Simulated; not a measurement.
# BeRhS3: what a guessed cell relaxes into

Aim: relax a trial structure of BeRhS3 and see where it ends.

Program: an electronic-structure code. Level of theory: DFT PBE, scalar-relativistic, plane waves, PAW. These are calculated values, not measurements.

### Step 1. The system as given

Symmetry: Pm-3m, No. 221, cubic system. The conventional cell has a = 4.551 Å, b = 4.551 Å, c = 4.551 Å, α = 90.00°, β = 90.00°, γ = 90.00°. Be (site symmetry m-3m) is surrounded by 6 S at 2.28 Å. Rh (site symmetry m-3m) is surrounded by 12 S at 3.22 Å. Around S (site symmetry 4/mmm) lie 2 Be at 2.28 Å and 4 Rh at 3.22 Å.

As a file:

```cif
data_structure
_symmetry_space_group_name_H-M 'P 1'
_symmetry_Int_Tables_number 1
_cell_length_a 4.5506
_cell_length_b 4.5506
_cell_length_c 4.5506
_cell_angle_alpha 90.000
_cell_angle_beta 90.000
_cell_angle_gamma 90.000
_cell_volume 94.24
loop_
_atom_site_label
_atom_site_type_symbol
_atom_site_fract_x
_atom_site_fract_y
_atom_site_fract_z
_atom_site_occupancy
Be1 Be 0.50000 0.50000 0.50000 1
Rh1 Rh 0.00000 0.00000 0.00000 1
S1 S 0.00000 0.50000 0.50000 1
S2 S 0.50000 0.00000 0.50000 1
S3 S 0.50000 0.50000 0.00000 1
```

Recipe of the guess: species swapped into a database cell of Ca3BiN (Pm-3m, No. 221), with S on the Ca sites, Rh on the Bi sites and Be on the N sites. Its size is a rough estimate.

### Step 2. The guess as it stands, on a coarse mesh

The input, input.yaml:

```yaml
crystal:
  lattice:
    - [4.55063062, 0.0, 0.0]
    - [0.0, 4.55063062, 0.0]
    - [0.0, 0.0, 4.55063062]
  atoms:
    - { symbol: Be, position: [0.5, 0.5, 0.5] }
    - { symbol: Rh, position: [0.0, 0.0, 0.0], spin: 1.0 }
    - { symbol: S, position: [0.0, 0.5, 0.5] }
    - { symbol: S, position: [0.5, 0.0, 0.5] }
    - { symbol: S, position: [0.5, 0.5, 0.0] }
basis:
  ecutwfc: 420
kpoints:
  mp_grid: { grid: [4, 4, 4] }
hamiltonian:
  xc: pbe
scf:
  occupations: { method: gaussian, width: 0.1 }
  lower_state_search: "off"
output:
  forces: true
  stress: true
  eigenvalues: true
  populations: true
magnetization:
  spin_polarized: true
```

The run is started by

```bash
dft run input.yaml --threads 1 --pin off --max-ram 2560MiB --backend cpu --events-out ev --progress --plain --runs-dir out
```

The program printed, shortened:

```text
[...]
SCF converged after 33 iterations
Magnetization: 0.0000 μB (18.5000 up, 18.5000 down)
Absolute magnetization: 0.0000 μB (∫|ρ↑−ρ↓|, with the PAW one-centre terms)
Spin contamination: 0.0000 ħ² per cell (⟨S²⟩ above its minimum at these occupations)
Per-site moments (μB) at R_I (Å): [(-2.2355950858607294e-7, 0.938567565375), (4.261653886887191e-6, 1.3273349801568215), (1.228762385047183e-6, 0.938567565375), (1.228762385010752e-6, 0.938567565375), (1.2287623850571057e-6, 0.938567565375)]
Free energy (F): -9198.249826 eV
[...]
E sigma→0 (E₀):  -9198.235602 eV
Entropy (-TS):   -0.028449 eV (-5.690 meV/atom)
Fermi energy:    6.790984 eV
[...]
  atom   3  S      0.00000000    -0.00000000    -0.00000000
  atom   4  S     -0.00000000    -0.00000000     0.00000000
  atom   5  S     -0.00000000    -0.00000000    -0.00000000
[...]
--- Stress (GPa, compression-positive) ---
      -12.047669       0.000000       0.000000
        0.000000     -12.047669       0.000000
        0.000000       0.000000     -12.047669
  P = ⅓ Tr σ = -12.0477 GPa (-120.477 kbar)
--- Band table (eV; the first three rows and the last of 20) ---
[... band rows left out ...]
[...]
--- Löwdin populations: 5 sites ---
  site symbol       q [e]    m [muB]
     0     Be      0.5655    -0.0000
     1     Rh     16.5745     0.0000
     2      S      6.4806     0.0000
     3      S      6.4806     0.0000
     4      S      6.4806     0.0000
  spilling = 0.011301 (of n_electrons = 37.000000)
```

Run time: 7.2 s. Hardware: 1 thread of Arm Neoverse V2, shared host; peak memory 0.34 GiB.

Per atom:

| atom | Löwdin electrons |
| --- | --- |
| Be1 | 0.57 |
| Rh2 | 16.57 |
| S3 | 6.48 |
| S4 | 6.48 |
| S5 | 6.48 |

The Löwdin counts miss 0.42 of the 37 electrons, which the atomic orbitals do not span, so they are no charges.

The probe gives pressure -12.0 GPa, largest force 0.00 eV/Å, gap on this mesh none (metal). A guess like this is first relaxed loosely on the coarse mesh.

(Continued in part 2 of 3.)
